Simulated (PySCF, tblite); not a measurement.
# C6H13N: geometry, infrared bands and NMR shifts

Wanted: the infrared bands and NMR shifts of C6H13N (`CC[C@@H]1CC[C@@H]1N`), by calculation.

The runs use tblite 0.8.0 and PySCF 2.14.0, with density-fitted response routines of our own; the level of theory stands in each step. All values are computed, except where a source is named. Atoms count from 0, in the outputs and in this text.

### 1 The molecule as given

20 atoms, charge 0, multiplicity 1; geometry from: force field or distance geometry start.

Bonds of the start (Å): C0–C1 1.53, C1–C2 1.51, C2–C3 1.56, C3–C4 1.53, C4–C5 1.55, C5–N6 1.46, C5–C2 1.57, C0–H7 1.10, C0–H8 1.09, C0–H9 1.09, C1–H10 1.09, C1–H11 1.11, C2–H12 1.10, C3–H13 1.10, C3–H14 1.09, C4–H15 1.10, C4–H16 1.09, C5–H17 1.09, N6–H18 1.01, N6–H19 1.02.

### 2 Optimising the geometry with GFN2-xTB

The job: settings as JSON, then the geometry in Å.

```
{"job": {"kind": "relax", "xc": "GFN2-xTB", "basis": "xTB"}, "charge": 0, "multiplicity": 1}
C      2.327700    -0.740800    -0.114100
C      0.941600    -1.120900     0.403100
C      0.098700     0.111200     0.645600
C     -1.380400    -0.136800     1.067200
C     -1.774400     1.125900     0.300500
C     -0.478200     0.976500    -0.530300
N     -0.763800     0.147600    -1.698600
H      2.841300    -0.070400     0.593500
H      2.250400    -0.218800    -1.070800
H      2.932500    -1.631000    -0.252900
H      0.463100    -1.821800    -0.286500
H      1.064900    -1.666900     1.361800
H      0.587400     0.761100     1.391800
H     -1.562600    -0.111300     2.149800
H     -1.823200    -1.055000     0.674300
H     -1.784900     2.029800     0.931400
H     -2.722400     1.083700    -0.244000
H      0.064400     1.895300    -0.751500
H     -1.360200     0.606000    -2.377900
H      0.072800    -0.152700    -2.195500
```

Started as:

```sh
OMP_NUM_THREADS=1 python probes_run.py task.json out
```

One launch serves the whole session: the jobs run in the order shown.

Log:

```text
step      E/eV     max force
  0    -608.73915    1.031
  1    -608.78162    0.451
  2    -608.80230    0.332
  3    -608.81869    0.303
  4    -608.82644    0.232
  5    -608.83123    0.193
  6    -608.83449    0.169
  7    -608.83689    0.126
  8    -608.83850    0.092
  9    -608.83964    0.084
 10    -608.84059    0.074
 11    -608.84159    0.105
 12    -608.84263    0.105
 13    -608.84369    0.089
 14    -608.84475    0.095
 15    -608.84587    0.116
 16    -608.84710    0.137
 17    -608.84843    0.127
 18    -608.84989    0.091
 19    -608.85149    0.080
 20    -608.85326    0.119
 21    -608.85511    0.122
 22    -608.85684    0.086
 23    -608.85836    0.106
 24    -608.85974    0.092
 25    -608.86097    0.073
 26    -608.86198    0.069
 27    -608.86278    0.066
 28    -608.86342    0.057
 29    -608.86391    0.049
 30    -608.86429    0.045
 31    -608.86471    0.046
 32    -608.86532    0.057
 33    -608.86621    0.076
 34    -608.86725    0.089
 35    -608.86820    0.060
 36    -608.86900    0.071
 37    -608.86975    0.059
 38    -608.87060    0.089
 39    -608.87160    0.094
 40    -608.87264    0.066
 41    -608.87352    0.064
 42    -608.87417    0.052
 43    -608.87468    0.050
 44    -608.87517    0.049
 45    -608.87563    0.064
 46    -608.87590    0.070
 47    -608.87625    0.039
 48    -608.87645    0.033
 49    -608.87661    0.029
 50    -608.87682    0.043
 51    -608.87702    0.036
 52    -608.87716    0.025
 53    -608.87724    0.017
 54    -608.87730    0.020
 55    -608.87736    0.024
 56    -608.87742    0.020
 57    -608.87747    0.013
 58    -608.87750    0.013
 59    -608.87753    0.013
 60    -608.87755    0.011
 61    -608.87757    0.009
```

The steps of the relaxation: (not every step is listed)

| step | energy from step 0 (eV) | largest force (eV/Å) |
| --- | --- | --- |
| 0 | 0.0000 | 1.0305 |
| 1 | -0.0425 | 0.4508 |
| 2 | -0.0631 | 0.3320 |
| 3 | -0.0795 | 0.3033 |
| 4 | -0.0873 | 0.2315 |
| 5 | -0.0921 | 0.1926 |
| 6 | -0.0953 | 0.1694 |
| 7 | -0.0977 | 0.1255 |
| 8 | -0.0993 | 0.0923 |
| 12 | -0.1035 | 0.1053 |
| 16 | -0.1079 | 0.1370 |
| 20 | -0.1141 | 0.1186 |
| 24 | -0.1206 | 0.0919 |
| 28 | -0.1243 | 0.0566 |
| 32 | -0.1262 | 0.0569 |
| 36 | -0.1299 | 0.0708 |
| 40 | -0.1335 | 0.0664 |
| 44 | -0.1360 | 0.0491 |
| 48 | -0.1373 | 0.0333 |
| 52 | -0.1380 | 0.0248 |
| 56 | -0.1383 | 0.0199 |
| 57 | -0.1383 | 0.0135 |
| 58 | -0.1384 | 0.0133 |
| 59 | -0.1384 | 0.0132 |
| 60 | -0.1384 | 0.0108 |
| 61 | -0.1384 | 0.0087 |

Close pairs (by a distance rule), those that changed most:

```
  bond  before (Å)  after (Å)  change (Å)
 C2–C3       1.558      1.539      -0.019
 C2–C5       1.570      1.553      -0.017
C1–H11       1.110      1.093      -0.017
C4–H15       1.102      1.088      -0.015
C5–H17       1.090      1.104      +0.014
 C0–H7       1.102      1.088      -0.013
 C5–N6       1.461      1.448      -0.012
C2–H12       1.104      1.092      -0.011
```

The final coordinates are the input of the step that follows.

### 3 Infrared spectrum with GFN2-xTB

The job: settings as JSON, then the geometry in Å.

```
{"job": {"kind": "ir", "xc": "GFN2-xTB", "basis": "xTB"}, "charge": 0, "multiplicity": 1}
C      2.304137    -0.818875    -0.112495
C      0.875322    -1.115013     0.330171
C      0.103200     0.152699     0.660525
C     -1.304806    -0.034646     1.252567
C     -1.859715     0.980350     0.244741
C     -0.519847     0.955496    -0.513241
N     -0.623170     0.199630    -1.744272
H      2.859015    -0.335559     0.689443
H      2.311767    -0.156188    -0.974822
H      2.821054    -1.737348    -0.381022
H      0.343820    -1.653603    -0.455097
H      0.899781    -1.748407     1.220687
H      0.717933     0.803614     1.286487
H     -1.416735     0.225873     2.302981
H     -1.688196    -1.038882     1.089235
H     -2.087629     1.950014     0.681823
H     -2.709111     0.639103    -0.342049
H     -0.063204     1.950058    -0.658304
H     -1.250941     0.672056    -2.386018
H      0.282177     0.120307    -2.194377
```

Log:

```text
mode    cm-1     km/mol
  1      55.9      0.55
  2     113.9      0.21
  3     174.8      0.40
  4     240.3      1.06
  5     246.2     44.31
  6     276.9     12.49
  7     377.4      1.81
  8     409.3      0.63
  9     504.6      2.58
 10     696.9      1.05
 11     796.2      0.18
 12     817.6     10.25
 13     860.1      3.77
 14     915.4     82.78
 15     941.0     43.52
 16     982.4      4.23
 17     998.1      6.95
 18    1027.1      6.98
 19    1052.8      4.86
 20    1068.0      4.65
 21    1074.2      4.62
 22    1120.8      1.90
 23    1158.0      2.84
 24    1173.6      7.07
 25    1197.6      2.74
 26    1213.5      8.93
 27    1237.0      3.21
 28    1245.2      1.48
 29    1256.5      0.88
 30    1266.7      1.79
 31    1274.3     12.28
 32    1310.9      0.74
 33    1333.4     39.58
 34    1361.3      1.74
 35    1413.2      0.56
 36    1458.6      0.38
 37    1477.9      0.85
 38    1483.6      1.35
 39    1504.6      1.66
 40    1509.1      1.43
 41    1557.2     27.17
 42    2788.3    131.03
 43    2951.6     43.11
 44    2964.4     40.37
 45    2999.9     16.16
 46    3002.1      7.70
 47    3014.2     57.56
 48    3018.0     47.12
 49    3025.2     28.85
 50    3026.7     95.73
 51    3031.6     71.82
 52    3037.1     31.95
 53    3387.1     12.40
 54    3416.2      9.64
```

Which atoms move in the most intense modes:

| cm⁻¹ | km/mol | atoms |
| --- | --- | --- |
| 246 | 44.3 | H18 41 %, H19 26 %, N6 14 % |
| 915 | 82.8 | N6 21 %, H19 14 %, H15 12 % |
| 941 | 43.5 | H19 19 %, C4 15 % |
| 2788 | 131.0 | H17 93 % |
| 3014 | 57.6 | H13 39 %, H15 29 %, H16 15 % |
| 3018 | 47.1 | H16 51 %, H15 37 % |
| 3027 | 95.7 | H14 48 %, H7 17 %, H16 14 % |
| 3032 | 71.8 | H9 52 %, H8 33 % |

### 4 Nuclear shieldings: PBE0/pcSseg-1

Same as in step 3 but for these lines:

```diff
@@ -1,2 +1,2 @@
-{"job": {"kind": "ir", "xc": "GFN2-xTB", "basis": "xTB"}, "charge": 0, "multiplicity": 1}
+{"job": {"kind": "nmr", "xc": "PBE0", "basis": "pcSseg-1"}, "charge": 0, "multiplicity": 1}
 C      2.304137    -0.818875    -0.112495
```

With the program's defaults for keys left out, this is: GIAO PBE0/pcSseg-1 NMR shielding, non-relativistic, gas phase.

Log:

```text
coarse grid: 15640 points
cycle   1  E = -290.6939045256  dE =  7.466e-01  |g| = 4.895e-01  |ddm| = 3.853e+00
cycle   2  E = -290.6728648697  dE =  2.104e-02  |g| = 5.886e-01  |ddm| = 1.037e+00
cycle   3  E = -290.7565860582  dE = -8.372e-02  |g| = 4.304e-02  |ddm| = 5.926e-01
cycle   4  E = -290.7568729745  dE = -2.869e-04  |g| = 2.195e-02  |ddm| = 5.823e-02
cycle   5  E = -290.7569813774  dE = -1.084e-04  |g| = 4.416e-03  |ddm| = 2.261e-02
cycle   6  E = -290.7569857078  dE = -4.330e-06  |g| = 6.734e-04  |ddm| = 3.905e-03
final grid: 148080 points
cycle   7  E = -290.7986005550  dE = -5.260e-05  |g| = 1.007e-02  |ddm| = 4.277e-02
cycle   8  E = -290.7985873822  dE =  1.317e-05  |g| = 1.254e-02  |ddm| = 2.138e-02
cycle   9  E = -290.7986266147  dE = -3.923e-05  |g| = 6.315e-04  |ddm| = 1.197e-02
cycle  10  E = -290.7986266948  dE = -8.012e-08  |g| = 2.270e-04  |ddm| = 7.952e-04
cycle  11  E = -290.7986267068  dE = -1.206e-08  |g| = 3.829e-05  |ddm| = 2.045e-04
cycle  12  E = -290.7986267072  dE = -3.297e-10  |g| = 8.938e-06  |ddm| = 5.078e-05
converged SCF energy = -290.7986267072

GIAO shielding tensors (ppm)
atom      isotropic    diamagn.    paramagn.     s11        s22        s33       span
  0 C      170.601     246.643     -76.042    157.660    166.804    187.338     29.679
  1 C      160.869     245.945     -85.076    143.421    159.546    179.639     36.218
  2 C      146.885     247.460    -100.575    135.408    148.452    156.795     21.387
  3 C      161.985     248.333     -86.348    147.611    153.173    185.173     37.562
  4 C      160.470     250.941     -90.472    138.634    162.334    180.441     41.807
  5 C      136.998     245.778    -108.780    125.462    136.819    148.712     23.250
  6 N      221.565     314.617     -93.052    181.118    229.701    253.877     72.759
  7 H       30.902      29.653       1.249     26.635     28.701     37.370     10.735
  8 H       31.125      31.166      -0.042     26.275     31.195     35.903      9.628
  9 H       30.601      28.168       2.433     25.939     27.556     38.308     12.369
 10 H       29.253      31.354      -2.101     25.583     29.560     32.615      7.032
 11 H       30.692      30.763      -0.072     25.438     30.188     36.448     11.011
 12 H       29.775      33.709      -3.934     26.088     30.083     33.154      7.066
 13 H       29.631      30.435      -0.804     26.079     26.999     35.815      9.736
 14 H       29.834      30.772      -0.938     26.977     28.119     34.406      7.430
 15 H       29.582      30.821      -1.239     26.239     27.256     35.252      9.013
 16 H       30.331      30.506      -0.175     27.067     27.790     36.135      9.068
 17 H       27.789      32.107      -4.318     22.738     27.600     33.030     10.292
 18 H       31.294      31.029       0.265     24.191     28.730     40.960     16.768
 19 H       31.159      32.580      -1.421     22.997     30.277     40.203     17.206
```

Wall time 81 s (1 thread of Intel Xeon at 2.50GHz, shared host); peak memory 0.84 GiB.

The references, computed at this level on geometries of the same kind, shield at (ppm): ¹H TMS 31.72, ¹³C TMS 186.9, ¹⁵N NH3 267.7. Their shielding less the atom's gives the shift. The references are single molecules in the gas phase, so shifts against H2O, NH3, PH3, H3PO4 or CFCl3 are not on the usual liquid scales and can be off by tens of ppm. Atoms listed in one row are averaged.

| atoms | environment | σ (ppm) | δ (ppm) | δ scaled to CDCl3 |
| --- | --- | --- | --- | --- |
| C5 | sp3 CH bonded to N | 137.0 | 49.9 | 46.8 |
| C2 | sp3 CH in a ring | 146.9 | 40.0 | 37.2 |
| C4 | sp3 CH2 in a ring | 160.5 | 26.5 | 23.9 |
| C1 | sp3 CH2 | 160.9 | 26.1 | 23.5 |
| C3 | sp3 CH2 in a ring | 162.0 | 24.9 | 22.4 |
| C0 | methyl carbon | 170.6 | 16.3 | 14.0 |
| H17 | hydrogen on an sp3 CH bonded to N | 27.79 | 3.93 | 3.81 |
| H10 | hydrogen on an sp3 CH2 | 29.25 | 2.46 | 2.43 |
| H15 | hydrogen on an sp3 CH2 in a ring | 29.58 | 2.13 | 2.12 |
| H13 | hydrogen on an sp3 CH2 in a ring | 29.63 | 2.09 | 2.07 |
| H12 | hydrogen on an sp3 CH in a ring | 29.78 | 1.94 | 1.94 |
| H14 | hydrogen on an sp3 CH2 in a ring | 29.83 | 1.88 | 1.88 |
| H16 | hydrogen on an sp3 CH2 in a ring | 30.33 | 1.39 | 1.41 |
| H11 | hydrogen on an sp3 CH2 | 30.69 | 1.03 | 1.07 |
| H7, H8, H9 | hydrogen on a methyl carbon | 30.88 | 0.84 | 0.90 |
| H18, H19 | hydrogen on an amine nitrogen | 31.23 | 0.49 | – |
| N6 | amine nitrogen | 221.6 | 46.2 | – |

The scaled column applies a straight-line fit of computed shieldings to shifts measured in CDCl3 (root-mean-square error 0.16 ppm for H, 1.9 ppm for C).

The run also stored atomic charges by several schemes (e):

| atoms | Mulliken | IAO | Hirshfeld | ESP fit |
| --- | --- | --- | --- | --- |
| C0 | -0.26 | -0.41 | -0.12 | -0.36 |
| C1 | -0.19 | -0.26 | -0.07 | 0.13 |
| C2 | -0.30 | -0.11 | -0.03 | -0.03 |
| C3 | -0.12 | -0.27 | -0.07 | -0.11 |
| C4 | -0.15 | -0.27 | -0.08 | -0.21 |
| C5 | -0.10 | -0.01 | 0.01 | 0.32 |
| N6 | -0.41 | -0.58 | -0.22 | -0.88 |

Mayer bond orders: C0–C1 1.06, C1–C2 1.01, C2–C3 1.02, C3–C4 1.06, C4–C5 1.02, C5–N6 1.01, C5–C2 0.95.

Ring of atoms C2, C3, C4, C5: NICS(0) 0.3, NICS(1) -0.2, NICS(1)zz 4.7 ppm (means of both faces).

### 5 Summary of results

| quantity | value |
| --- | --- |
| strongest single infrared mode (GFN2-xTB) | 2788 cm⁻¹, 131 km/mol |
| zero-point energy (GFN2-xTB) | 114.1 kcal/mol |
| ¹³C shifts against TMS (PBE0/pcSseg-1) | 49.9, 40.0, 26.5, 26.1, 24.9, 16.3 ppm |
| ¹H shifts against TMS (PBE0/pcSseg-1, means over atoms taken as alike) | 3.93, 2.46, 2.13, 2.09, 1.94, 1.88, 1.39, 1.03, 0.84, 0.49 ppm |
| ¹⁵N shifts against NH3 (PBE0/pcSseg-1) | 46.2 ppm |

**Reading.** Over 61 steps the energy fell by 0.138 eV; of the close pairs, C2–C3 changed most, 1.558 to 1.539 Å. All 54 modes are real, so the xTB geometry is a minimum. The strongest single mode, at 2788 cm⁻¹, moves mainly H17. Unscaled tight-binding wavenumbers are off by several per cent, some by more. Its intensities can rank the bands wrongly. The most deshielded hydrogen is H17 (hydrogen on an sp3 CH bonded to N), at 3.93 ppm: its carbon carries N, which withdraws density. At PBE0/pcSseg-1: The widest tensor belongs to N6: span 73 ppm, with a paramagnetic part of -93 ppm.
